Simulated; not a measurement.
# Sb3Au: one candidate structure

Aim: relax Sb3Au from this start, Cu3Au (L1_2) type (Pm-3m, No. 221), and see where it ends.

Method: DFT PBE, scalar-relativistic, plane waves, PAW.

2 further runs of the same task are left out: 2 that didn't finish.

## 1. The system as given

The structure is cubic, space group Pm-3m (No. 221). The conventional cell has a = 4.787 Å, b = 4.787 Å, c = 4.787 Å, α = 90.00°, β = 90.00°, γ = 90.00°. Sb (site symmetry 4/mmm) is surrounded by 8 Sb at 3.39 Å and 4 Au at 3.39 Å. Around Au (site symmetry m-3m) lie 12 Sb at 3.39 Å.

As a file:

```cif
data_structure
_symmetry_space_group_name_H-M 'P 1'
_symmetry_Int_Tables_number 1
_cell_length_a 4.7872
_cell_length_b 4.7872
_cell_length_c 4.7872
_cell_angle_alpha 90.000
_cell_angle_beta 90.000
_cell_angle_gamma 90.000
_cell_volume 109.71
loop_
_atom_site_label
_atom_site_type_symbol
_atom_site_fract_x
_atom_site_fract_y
_atom_site_fract_z
_atom_site_occupancy
Sb1 Sb 0.00000 0.50000 0.50000 1
Sb2 Sb 0.50000 0.00000 0.50000 1
Sb3 Sb 0.50000 0.50000 0.00000 1
Au1 Au 0.00000 0.00000 0.00000 1
```

This is candidate A: Cu3Au (L1_2) type (Pm-3m, No. 221).

## 2. A first look at the start (candidate A)

input.yaml

```yaml
crystal:
  lattice:
    - [4.7872229935, 0.0, 0.0]
    - [0.0, 4.7872229935, 0.0]
    - [0.0, 0.0, 4.7872229935]
  atoms:
    - { symbol: Sb, position: [0.0, 0.5, 0.5] }
    - { symbol: Sb, position: [0.5, 0.0, 0.5] }
    - { symbol: Sb, position: [0.5, 0.5, 0.0] }
    - { symbol: Au, position: [0.0, 0.0, 0.0] }
basis:
  ecutwfc: 420
kpoints:
  mp_grid: { grid: [4, 4, 4] }
hamiltonian:
  xc: pbe
scf:
  occupations: { method: gaussian, width: 0.1 }
  lower_state_search: "off"
output:
  forces: true
  stress: true
  eigenvalues: true
```

The run is started by

```
$ dft run input.yaml --threads 1 --pin off --max-ram 2560MiB --backend cpu --events-out ev --progress --plain --runs-dir out
```

Standard output (excerpt; [...] marks lines left out):

```text
[...]
SCF converged after 7 iterations
Free energy (F): -32601.374248 eV
[...]
E sigma→0 (E₀):  -32601.352759 eV
Entropy (-TS):   -0.042978 eV (-10.745 meV/atom)
Fermi energy:    11.418659 eV
[...]
--- Forces (eV/Å), atoms counted from 1 ---
  atom   1  Sb     0.00000000     0.00000000     0.00000000
  atom   2  Sb     0.00000000    -0.00000000     0.00000000
  atom   3  Sb     0.00000000     0.00000000     0.00000000
  atom   4  Au    -0.00000000     0.00000000    -0.00000000
[...]
--- Stress (GPa, compression-positive) ---
       -4.180187       0.000000       0.000000
        0.000000      -4.180187       0.000000
        0.000000       0.000000      -4.180187
  P = ⅓ Tr σ = -4.1802 GPa (-41.802 kbar)
--- Band table (eV; the first three rows and the last of 10) ---
[...]
```

It took 2.3 s on 1 thread of Intel Xeon 6975P-C (Granite Rapids), shared host; peak memory 0.38 GiB.

The probe gives pressure -4.2 GPa, largest force 0.00 eV/Å, gap on this mesh none (metal). With stress or forces this large, a rough relaxation on a coarse mesh goes ahead of the careful one.

## 3. A loose first relaxation (candidate A)

input.yaml: that of step 2 with these lines changed.

```diff
@@ -23 +23,6 @@
   eigenvalues: true
+relax:
+  adjacent_minimum: "off"
+  f_tol: 0.04
+  max_steps: 70
+  cell: { stress_tol: 0.4 }
```

The run is started by

```
$ dft run input.yaml --threads 1 --pin off --max-ram 2560MiB --backend cpu --events-out ev --progress --plain --runs-dir out
```

Standard output:

```text
Warning: RAYON_NUM_THREADS=1 ignored (pool sized by the plan → 1); use --threads N
Engine: dft, x86_64-unknown-linux-gnu
Pseudopotentials: kind: paw
Pseudopotential: Sb, paw, valence charge 15, recommended cutoff 420 eV (normal), Sb.paw
Pseudopotential: Au, paw, valence charge 19, recommended cutoff 420 eV (normal), Au.paw
Functional definition: PBE
  parameter kappa = 0.804
  parameter beta = 0.06672455060314922
  exchange = pbe_x(kappa = kappa, mu = beta*pi^2/3)
  correlation = pbe_c(beta = beta)
Crystal: 4 atoms, lattice volume = 109.711 Å³
Basis set: ecut = 420 eV, 2103 PW (Γ), exchange–correlation on 64×64×64 points (8 copies of the dense FFT grid, shifted against one another)
Bands: 39, of which v1, the nominal top of the filled ones, is band 32 counted from 1 (31 counted from 0)
Symmetry: 48 space group operations
Space group: Pm-3m (ITA 221), of the structure as read, at distance tolerance 4.8e-5 Å
k-points: 10 of 64
Non-local potential: Sb, projectors of the file, l = 0: 2, l = 1: 2, l = 2: 2, l = 3: 2
Non-local potential: Au, projectors of the file, l = 0: 3, l = 1: 2, l = 2: 2, l = 3: 1
PAW form: soft (Blöchl's): semilocal exchange-correlation on the pseudo side does not see the compensation charge
PAW one-centre angular grid: Sb, 590 points (default); XC on 64 Gauss nodes
PAW one-centre angular grid: Au, 590 points (default); XC on 64 Gauss nodes
Initial density: superposition of atomic densities (neutral atoms: chi_scale 0, normalization atom), corrected by the library's trained network
Initial wavefunctions: pseudopotential atomic-orbital guess
Functional: x = pbe(κ = 0.804, μ = 0.2195149727645171), c = pbe(β = 0.06672455060314922)
SCF iter   1: F=—  HF=-32601.376150 eV  |F-HF|=—  |Δ(HF+E_count)|=         —  Δρ=2.36e-3  dr2=8.08e-3  ethr=1.77e-3  ⟨swp⟩=7.4  Hψ=1614  notcnv=0  defer=1
preconditioner: auto → Kerker (q_TF=auto, 2.494 Å⁻¹)  [metal: Δε(μ)=0.020 eV  Ē_g=7.345 eV  σ=0.100 eV  W_gap=0.11  n_scr=26 (ndim 8)  ℏωp=18.1 eV  f_vac=0.000  D(μ)=8.20/eV (n_scr^D=80)]
SCF iter   2: F=—  HF=-32601.375355 eV  |F-HF|=—  |Δ(HF+E_count)|=   7.95e-4  Δρ=1.44e-3  dr2=4.33e-3  ethr=1.26e-5  ⟨swp⟩=2.0  Hψ=543  notcnv=0
SCF iter   3: F=—  HF=-32601.374336 eV  |F-HF|=—  |Δ(HF+E_count)|=   1.02e-3  Δρ=3.49e-4  dr2=1.34e-4  ethr=6.76e-6  ⟨swp⟩=2.0  Hψ=470  notcnv=0
SCF iter   4: F=—  HF=-32601.374319 eV  |F-HF|=—  |Δ(HF+E_count)|=   1.76e-5  Δρ=1.64e-4  dr2=2.19e-5  ethr=2.10e-7  ⟨swp⟩=2.3  Hψ=671  notcnv=0
SCF iter   5: F=—  HF=-32601.374248 eV  |F-HF|=—  |Δ(HF+E_count)|=   7.06e-5  Δρ=4.00e-5  dr2=2.77e-6  ethr=3.43e-8  ⟨swp⟩=2.2  Hψ=516  notcnv=0
SCF iter   6: F=—  HF=-32601.374248 eV  |F-HF|=—  |Δ(HF+E_count)|=   2.01e-7  Δρ=2.11e-5  dr2=5.75e-7  ethr=4.33e-9  ⟨swp⟩=2.1  Hψ=685  notcnv=0
SCF iter   7: F=-32601.374248 eV  HF=-32601.374248 eV  |F-HF|=6.00e-9  |Δ(HF+E_count)|=   5.30e-8  Δρ=5.73e-6  dr2=4.89e-8  ethr=1.56e-10  ⟨swp⟩=9.0  Hψ=1984  notcnv=0
SCF 1 converged in 7 iterations: F = -32601.374248 eV  dr2 = 4.89e-8
relax step   1: F+E_penalty+E_count = -32601.37424812 eV  Δ(F+E_penalty+E_count) = +0.000e0 eV  max|allowed force component| = 5.542e-29 eV/Å  Δτ_max = 0.0000 Å  P = -4.180 GPa  Ω = 109.711 Å³  (7 SCF iters, dr2 threshold 1.00e-7 eV, accepted)
Crystal: 4 atoms, lattice volume = 98.318 Å³
Basis set: ecut = 420 eV, 1935 PW (Γ), exchange–correlation on 64×64×64 points (8 copies of the dense FFT grid, shifted against one another)
Initial density: handed on by an earlier stage of this run
Initial wavefunctions: those handed on with the density
iter 1 solved again at ethr=4.89e-4 eV; its pass at ethr=3.10e-3 eV (dr2=3.13e-1 eV) is discarded
SCF iter   1: F=—  HF=-32601.531440 eV  |F-HF|=—  |Δ(HF+E_count)|=         —  Δρ=1.13e-2  dr2=3.15e-1  ethr=4.89e-4  ⟨swp⟩=1.1  Hψ=1985  notcnv=0
preconditioner: auto → Kerker (q_TF=auto, 2.540 Å⁻¹)  [metal: Δε(μ)=0.029 eV  Ē_g=7.789 eV  σ=0.100 eV  W_gap=0.16  n_scr=26 (ndim 8)  ℏωp=19.1 eV  f_vac=0.000  D(μ)=7.52/eV (n_scr^D=80)]
SCF iter   2: F=—  HF=-32601.477210 eV  |F-HF|=—  |Δ(HF+E_count)|=   5.42e-2  Δρ=3.29e-3  dr2=2.49e-2  ethr=4.89e-4  ⟨swp⟩=2.0  Hψ=521  notcnv=0
SCF iter   3: F=—  HF=-32601.472644 eV  |F-HF|=—  |Δ(HF+E_count)|=   4.57e-3  Δρ=1.65e-3  dr2=4.70e-3  ethr=3.89e-5  ⟨swp⟩=1.0  Hψ=470  notcnv=0
SCF iter   4: F=—  HF=-32601.471495 eV  |F-HF|=—  |Δ(HF+E_count)|=   1.15e-3  Δρ=2.67e-4  dr2=9.24e-5  ethr=7.34e-6  ⟨swp⟩=2.0  Hψ=697  notcnv=0
SCF iter   5: F=—  HF=-32601.471449 eV  |F-HF|=—  |Δ(HF+E_count)|=   4.66e-5  Δρ=8.50e-5  dr2=1.41e-5  ethr=1.44e-7  ⟨swp⟩=2.0  Hψ=489  notcnv=0
SCF iter   6: F=-32601.471447 eV  HF=-32601.471447 eV  |F-HF|=4.15e-8  |Δ(HF+E_count)|=   1.37e-6  Δρ=1.52e-5  dr2=3.85e-7  ethr=6.25e-10  ⟨swp⟩=9.7  Hψ=2085  notcnv=0
SCF 2 converged in 6 iterations: F = -32601.471447 eV  dr2 = 3.85e-7
relax step   2: F+E_penalty+E_count = -32601.47144715 eV  Δ(F+E_penalty+E_count) = -9.720e-2 eV  max|allowed force component| = 1.072e-29 eV/Å  Δτ_max = 0.0000 Å  P = +2.309 GPa  Ω = 98.318 Å³  energy of the carried Pulay correction = +2.752e-3 eV  (6 SCF iters, dr2 threshold 4.00e-7 eV, accepted)
Crystal: 4 atoms, lattice volume = 102.090 Å³
iter 1 solved again at ethr=5.59e-5 eV; its pass at ethr=3.10e-3 eV (dr2=3.58e-2 eV) is discarded
SCF iter   1: F=—  HF=-32601.499892 eV  |F-HF|=—  |Δ(HF+E_count)|=         —  Δρ=3.72e-3  dr2=3.63e-2  ethr=5.59e-5  ⟨swp⟩=1.0  Hψ=1960  notcnv=0
preconditioner: auto → Kerker (q_TF=auto, 2.524 Å⁻¹)  [metal: Δε(μ)=0.039 eV  Ē_g=7.758 eV  σ=0.100 eV  W_gap=0.21  n_scr=26 (ndim 8)  ℏωp=18.7 eV  f_vac=0.000  D(μ)=6.01/eV (n_scr^D=56)]
SCF iter   2: F=—  HF=-32601.493201 eV  |F-HF|=—  |Δ(HF+E_count)|=   6.69e-3  Δρ=1.27e-3  dr2=4.70e-3  ethr=5.59e-5  ⟨swp⟩=2.0  Hψ=428  notcnv=0
SCF iter   3: F=—  HF=-32601.492279 eV  |F-HF|=—  |Δ(HF+E_count)|=   9.23e-4  Δρ=5.90e-4  dr2=6.67e-4  ethr=7.34e-6  ⟨swp⟩=2.0  Hψ=435  notcnv=0
SCF iter   4: F=—  HF=-32601.492112 eV  |F-HF|=—  |Δ(HF+E_count)|=   1.67e-4  Δρ=1.01e-4  dr2=1.99e-5  ethr=1.04e-6  ⟨swp⟩=2.1  Hψ=713  notcnv=0
SCF iter   5: F=—  HF=-32601.492056 eV  |F-HF|=—  |Δ(HF+E_count)|=   5.56e-5  Δρ=3.07e-5  dr2=1.44e-6  ethr=3.10e-8  ⟨swp⟩=2.0  Hψ=498  notcnv=0
SCF iter   6: F=-32601.492056 eV  HF=-32601.492056 eV  |F-HF|=1.96e-8  |Δ(HF+E_count)|=   2.44e-8  Δρ=7.17e-6  dr2=9.00e-8  ethr=6.25e-10  ⟨swp⟩=8.2  Hψ=1645  notcnv=0
SCF 3 converged in 6 iterations: F = -32601.492056 eV  dr2 = 9.00e-8
relax step   3: F+E_penalty+E_count = -32601.49205606 eV  Δ(F+E_penalty+E_count) = -2.061e-2 eV  max|allowed force component| = 1.952e-29 eV/Å  Δτ_max = 0.0000 Å  P = -0.376 GPa  Ω = 102.090 Å³  energy of the carried Pulay correction = +1.808e-3 eV  (6 SCF iters, dr2 threshold 4.00e-7 eV, accepted)
Initial wavefunctions: pseudopotential atomic-orbital guess (no wavefunctions were taken with the density)
iter 1 solved again at ethr=6.15e-8 eV; its pass at ethr=3.10e-3 eV (dr2=3.94e-5 eV) is discarded
SCF iter   1: F=—  HF=-32601.490123 eV  |F-HF|=—  |Δ(HF+E_count)|=         —  Δρ=1.05e-4  dr2=1.75e-6  ethr=6.15e-8  ⟨swp⟩=3.7  Hψ=2572  notcnv=0
preconditioner: auto → Kerker (q_TF=auto, 2.524 Å⁻¹)  [metal: Δε(μ)=0.011 eV  Ē_g=7.707 eV  σ=0.100 eV  W_gap=0.06  n_scr=26 (ndim 8)  ℏωp=18.7 eV  f_vac=0.000  D(μ)=6.61/eV (n_scr^D=80)]
SCF iter   2: F=—  HF=-32601.490091 eV  |F-HF|=—  |Δ(HF+E_count)|=   3.18e-5  Δρ=5.49e-5  dr2=5.23e-7  ethr=2.74e-9  ⟨swp⟩=2.0  Hψ=701  notcnv=0
SCF iter   3: F=—  HF=-32601.490092 eV  |F-HF|=—  |Δ(HF+E_count)|=   8.20e-7  Δρ=6.44e-6  dr2=2.66e-8  ethr=8.18e-10  ⟨swp⟩=2.0  Hψ=713  notcnv=0
SCF iter   4: F=—  HF=-32601.490092 eV  |F-HF|=—  |Δ(HF+E_count)|=   1.15e-8  Δρ=1.87e-6  dr2=5.05e-9  ethr=4.16e-11  ⟨swp⟩=2.0  Hψ=696  notcnv=0
SCF iter   5: F=-32601.490092 eV  HF=-32601.490092 eV  |F-HF|=1.24e-10  |Δ(HF+E_count)|=  8.59e-10  Δρ=5.26e-7  dr2=4.25e-10  ethr=4.00e-12  ⟨swp⟩=5.9  Hψ=1455  notcnv=0
SCF 4 converged in 5 iterations: F = -32601.490092 eV  dr2 = 4.25e-10
relax step   4: F+E_penalty+E_count = -32601.49009162 eV  Δ(F+E_penalty+E_count) = +1.964e-3 eV  max|allowed force component| = 7.724e-30 eV/Å  Δτ_max = 0.0000 Å  P = -0.371 GPa  Ω = 102.090 Å³  stress off target by 3.71e-1 GPa  SCF on the basis re-selected at this cell (its energy is not comparable with the rows above)  (5 SCF iters)
basis re-selected at this cell: Δ(F+E_penalty+E_count) = +1.964e-3 eV, ΔP = +0.005 GPa vs the last step (what re-selecting the basis moved, of the pressure what is left beyond the Pulay correction that the steps carried, after the strain that the cell walked since its last selection, with what the two solves' SCF thresholds leave and, on support functions, any second-order correction that the steps lacked; it is no measure of the basis error at this ecutwfc). This SCF's stress stands 3.71e-1 GPa from its target on what of the cell is left free (relax.cell.stress_tol is 4.00e-1 GPa) and its largest allowed force component is 7.72e-30 eV/Å (relax.f_tol is 4.00e-2 eV/Å): within both
SCF converged after 5 iterations
Free energy (F): -32601.490092 eV
Harris-Foulkes:  -32601.490092 eV  (|F-HF|=1.24e-10)
Internal energy: -32601.457034 eV  (E = F + TS)
E sigma→0 (E₀):  -32601.473563 eV
Entropy (-TS):   -0.033058 eV (-8.265 meV/atom)
Fermi energy:    12.684143 eV
--- Per-component energies (eV) ---
  E_band       = -752.149272
  E_kinetic    = 1223.350059
  E_local      = -6540.806929  (includes V_loc(G=0)·N_el)
  E_nonlocal   = 1157.045320
  E_hartree    = 2905.068668
  E_xc         = -642.955927
  E_vxc        = -563.192839  (∫ρ·V_xc dr)
  E_paw        = -23429.006436  (= ΣΔE_a)
  E_vpaw       = -1838.684030  (= ΣTr[D̂ρ^β])
  E_aug_tail   = 0.001425  (compensation charges beyond the density's cutoff)
  E_ewald      = -7274.153214
  E_smearing   = -0.033058  (= −TS)
  E_closure    = 0.000000  (closes the sum)
  Σ components = -32601.490092   (vs F -32601.490092, Δ=0.00e0)
--- Forces (eV/Å), atoms counted from 1 ---
  atom   1  Sb     0.00000000     0.00000000     0.00000000
  atom   2  Sb     0.00000000     0.00000000     0.00000000
  atom   3  Sb     0.00000000     0.00000000    -0.00000000
  atom   4  Au     0.00000000    -0.00000000    -0.00000000
  max |Σ_I F_I| component: 2.46e-29 eV/Å
--- Stress (GPa, compression-positive) ---
       -0.371332       0.000000      -0.000000
        0.000000      -0.371332      -0.000000
       -0.000000      -0.000000      -0.371332
  P = ⅓ Tr σ = -0.3713 GPa (-3.713 kbar)
--- Band table (eV; the first three rows and the last of 10) ---
  k-point 0: bands = ["-92.6783", "-44.1150", "-44.1150", "-44.1150", "-16.9210", "-16.9210", "-16.9210", "-16.8970", "-16.8854", "-16.8854", "-16.8497", "-16.8497", "-16.8497", "-16.8219", "-16.8219", "-16.8148", "-16.7874", "-16.7874", "-16.7874", "0.0050", "4.9600", "4.9600", "8.2530", "8.2530", "8.2530", "8.7201", "8.7201", "8.7201", "9.0876", "9.0876", "10.7498", "13.2466", "13.2466", "13.2466", "15.1983", "15.1983", "15.1983", "18.4299", "18.9132"]
  k-point 1: bands = ["-92.6783", "-44.1151", "-44.1150", "-44.1150", "-16.9191", "-16.9025", "-16.9025", "-16.8872", "-16.8846", "-16.8762", "-16.8517", "-16.8499", "-16.8499", "-16.8308", "-16.8234", "-16.8217", "-16.8067", "-16.8067", "-16.7875", "0.4046", "3.6649", "5.1542", "7.9887", "7.9887", "8.5009", "8.6039", "8.7275", "9.3649", "9.3649", "9.4479", "12.3243", "12.5807", "12.5807", "13.0590", "13.6598", "14.8462", "14.8462", "18.9290", "18.9371"]
  k-point 2: bands = ["-92.6783", "-44.1151", "-44.1150", "-44.1150", "-16.9170", "-16.8841", "-16.8714", "-16.8652", "-16.8652", "-16.8618", "-16.8538", "-16.8531", "-16.8531", "-16.8453", "-16.8417", "-16.8417", "-16.8373", "-16.8215", "-16.7874", "1.2232", "2.2292", "5.4001", "7.8420", "7.8420", "8.0900", "8.7350", "8.8035", "9.8229", "10.6469", "10.6469", "10.8939", "10.8939", "11.8213", "12.9371", "15.3846", "15.3846", "16.0364", "16.7591", "18.7233"]
  k-point 9: bands = ["-92.6783", "-44.1151", "-44.1151", "-44.1151", "-16.8939", "-16.8939", "-16.8939", "-16.8852", "-16.8852", "-16.8852", "-16.8826", "-16.8403", "-16.8403", "-16.8280", "-16.8280", "-16.8280", "-16.8040", "-16.8040", "-16.8040", "3.2299", "3.2299", "3.2299", "6.4231", "7.7594", "7.7594", "7.7594", "8.9245", "8.9245", "9.2243", "9.2243", "9.2243", "9.6236", "16.4528", "16.4528", "16.7394", "16.7394", "16.7394", "21.6994", "21.6994"]
--- Relaxed structure (3 steps of the walk, 3 accepted, 1 SCFs on fresh bases) ---
  F+E_penalty+E_count = -32601.49009162 eV   max|allowed force component| = 7.724e-30 eV/Å   (the final SCF, on the basis selected at the relaxed cell)
  cell:  # Å, volume = 102.0902 Å³
    - [4.673705065543697, 4.9753190230003596e-34, -6.419766481290786e-34]
    - [4.9753190230003596e-34, 4.673705065543697, 0.0]
    - [-1.1555579666323417e-33, 0.0, 4.673705065543697]
  atoms:
    - { symbol: Sb, position: [1.6762762278870503e-35, 0.5, 0.5] }
    - { symbol: Sb, position: [0.5, 6.495570383073825e-36, 0.5] }
    - { symbol: Sb, position: [0.5, 0.5, 8.171846610966319e-36] }
    - { symbol: Au, position: [1.6762762278882707e-35, -6.076501326096691e-36, -3.5620869842682306e-36] }
```

It took 9.8 s on 1 thread of Intel Xeon 6975P-C (Granite Rapids), shared host; peak memory 0.4 GiB.

The steps of the relaxation:

```csv
step,energy from step 1 (eV/cell),largest force component (eV/Å),pressure (GPa),volume (Å³)
1,0.0000,0.0000,-4.18,109.71
2,-0.0972,0.0000,2.31,98.32
3,-0.1178,0.0000,-0.38,102.09
4,-0.1158,0.0000,-0.37,102.09
```

Step 1 is the start. Step 4 repeats the geometry before it on a plane-wave basis chosen anew for that cell, so its energy need not be comparable with the rows above.

|  | before | after | change |
| --- | --- | --- | --- |
| a (Å) | 4.787 | 4.674 | -2.4 % |
| b (Å) | 4.787 | 4.674 | -2.4 % |
| c (Å) | 4.787 | 4.674 | -2.4 % |
| volume (Å³/atom) | 27.43 | 25.52 | -6.9 % |
| shortest distance (Å) | 3.385 | 3.305 | -2.4 % |
| space group (0.01 Å) | Pm-3m | Pm-3m | same |

The run keeps the 48 symmetry operations of the start, so it could not have lowered the symmetry.

## 4. The relaxation (candidate A)

input.yaml

```yaml
crystal:
  lattice:
    - [4.6737050655, 0.0, 0.0]
    - [0.0, 4.6737050655, 0.0]
    - [0.0, 0.0, 4.6737050655]
  atoms:
    - { symbol: Sb, position: [0.0, 0.5, 0.5] }
    - { symbol: Sb, position: [0.5, 0.0, 0.5] }
    - { symbol: Sb, position: [0.5, 0.5, 0.0] }
    - { symbol: Au, position: [0.0, 0.0, 0.0] }
basis:
  ecutwfc: 420
kpoints:
  mp_grid: { grid: [10, 10, 10] }
hamiltonian:
  xc: pbe
scf:
  occupations: { method: gaussian, width: 0.1 }
output:
  forces: true
  stress: true
  eigenvalues: true
relax:
  adjacent_minimum: "off"
  f_tol: 0.01
  max_steps: 80
  cell: { stress_tol: 0.05 }
```

The run is started by

```
$ dft run input.yaml --threads 1 --pin off --max-ram 2560MiB --backend cpu --events-out ev --progress --plain --runs-dir out
```

Standard output (excerpt; [...] marks lines left out):

```text
Warning: RAYON_NUM_THREADS=1 ignored (pool sized by the plan → 1); use --threads N
[...]
[... 4 set-up lines as earlier in the session ...]
[...]
Crystal: 4 atoms, lattice volume = 102.090 Å³
Basis set: ecut = 420 eV, 1935 PW (Γ), exchange–correlation on 64×64×64 points (8 copies of the dense FFT grid, shifted against one another)
Bands: 39, of which v1, the nominal top of the filled ones, is band 32 counted from 1 (31 counted from 0)
[... 1 set-up line as earlier in the session ...]
Space group: Pm-3m (ITA 221), of the structure as read, at distance tolerance 4.7e-5 Å
k-points: 56 of 1000
[...]
SCF iter   1: F=—  HF=-32601.685666 eV  |F-HF|=—  |Δ(HF+E_count)|=         —  Δρ=1.67e-3  dr2=1.87e-3  ethr=1.77e-3  ⟨swp⟩=8.0  Hψ=9230  notcnv=0  defer=1
[...]
  atom   4  Au     0.00000000     0.00000000    -0.00000000
[...]
--- Stress (GPa, compression-positive) ---
       -0.010352       0.000000      -0.000000
        0.000000      -0.010352       0.000000
       -0.000000       0.000000      -0.010352
  P = ⅓ Tr σ = -0.0104 GPa (-0.104 kbar)
--- Band table (eV; the first three rows and the last of 56) ---
[...]
--- Relaxed structure (3 steps of the walk, 3 accepted, 1 SCFs on fresh bases) ---
  F+E_penalty+E_count = -32601.68883172 eV   max|allowed force component| = 6.179e-30 eV/Å   (the final SCF, on the basis selected at the relaxed cell)
  cell:  # Å, volume = 100.8237 Å³
    - [4.654297838466364, 5.135813185032629e-34, 1.925929944387236e-34]
    - [4.493836536903551e-34, 4.654297838466364, 0.0]
    - [1.925929944387236e-34, 0.0, 4.654297838466364]
  atoms:
    - { symbol: Sb, position: [-9.43171143269665e-40, 0.5, 0.5] }
    - { symbol: Sb, position: [0.5, 1.2837607495164063e-39, 0.5] }
    - { symbol: Sb, position: [0.5, 0.5, 1.3099600968649345e-40] }
    - { symbol: Au, position: [-1.1527649149218171e-39, -3.4058958634330354e-40, 2.6199195691159066e-41] }
```

Wall time 29 s (1 thread of Intel Xeon 6975P-C (Granite Rapids), shared host); peak memory 0.5 GiB.

Relaxation path:

```
step  energy from step 1 (eV/cell)  largest force component (eV/Å)  pressure (GPa)  volume (Å³)
   1                        0.0000                          0.0000           -0.80       102.09
   2                       -0.0026                          0.0000            0.50       100.05
   3                       -0.0036                          0.0000           -0.01       100.82
   4                       -0.0032                          0.0000           -0.01       100.82
```

Step 1 is the start. Step 4 repeats the geometry before it on a plane-wave basis chosen anew for that cell, so its energy need not be comparable with the rows above.

|  | before | after | change |
| --- | --- | --- | --- |
| a (Å) | 4.674 | 4.654 | -0.4 % |
| b (Å) | 4.674 | 4.654 | -0.4 % |
| c (Å) | 4.674 | 4.654 | -0.4 % |
| volume (Å³/atom) | 25.52 | 25.21 | -1.2 % |
| shortest distance (Å) | 3.305 | 3.291 | -0.4 % |
| space group (0.01 Å) | Pm-3m | Pm-3m | same |

The run keeps the 48 symmetry operations of the start, so it could not have lowered the symmetry.

## 5. Results

Formation energies count from the elements, computed with the same settings in runs not shown here.

Rows marked E are candidates relaxed earlier by the same steps.

```
candidate                               start  space group at the end  atoms  volume (Å³/atom)  energy above the lowest (meV/atom)  gap on the mesh (eV)  formation energy (eV/atom)
        A  Cu3Au (L1_2) type (Pm-3m, No. 221)                   Pm-3m      4             25.21                                 0.0                  0.00                      +0.277
       E1           A15 type (Pm-3n, No. 223)                   Pm-3n      8             25.70                               105.2                  0.00                      +0.382
```

What this shows: A (Pm-3m) is lowest, 105 meV/atom under E1. The ranking holds among these candidates alone. The lowest formation energy here, +0.28 eV/atom, is positive, so the elements lie lower than the structures tried; another structure of the compound can lie lower. Spin-orbit coupling is left out for Au, Sb.
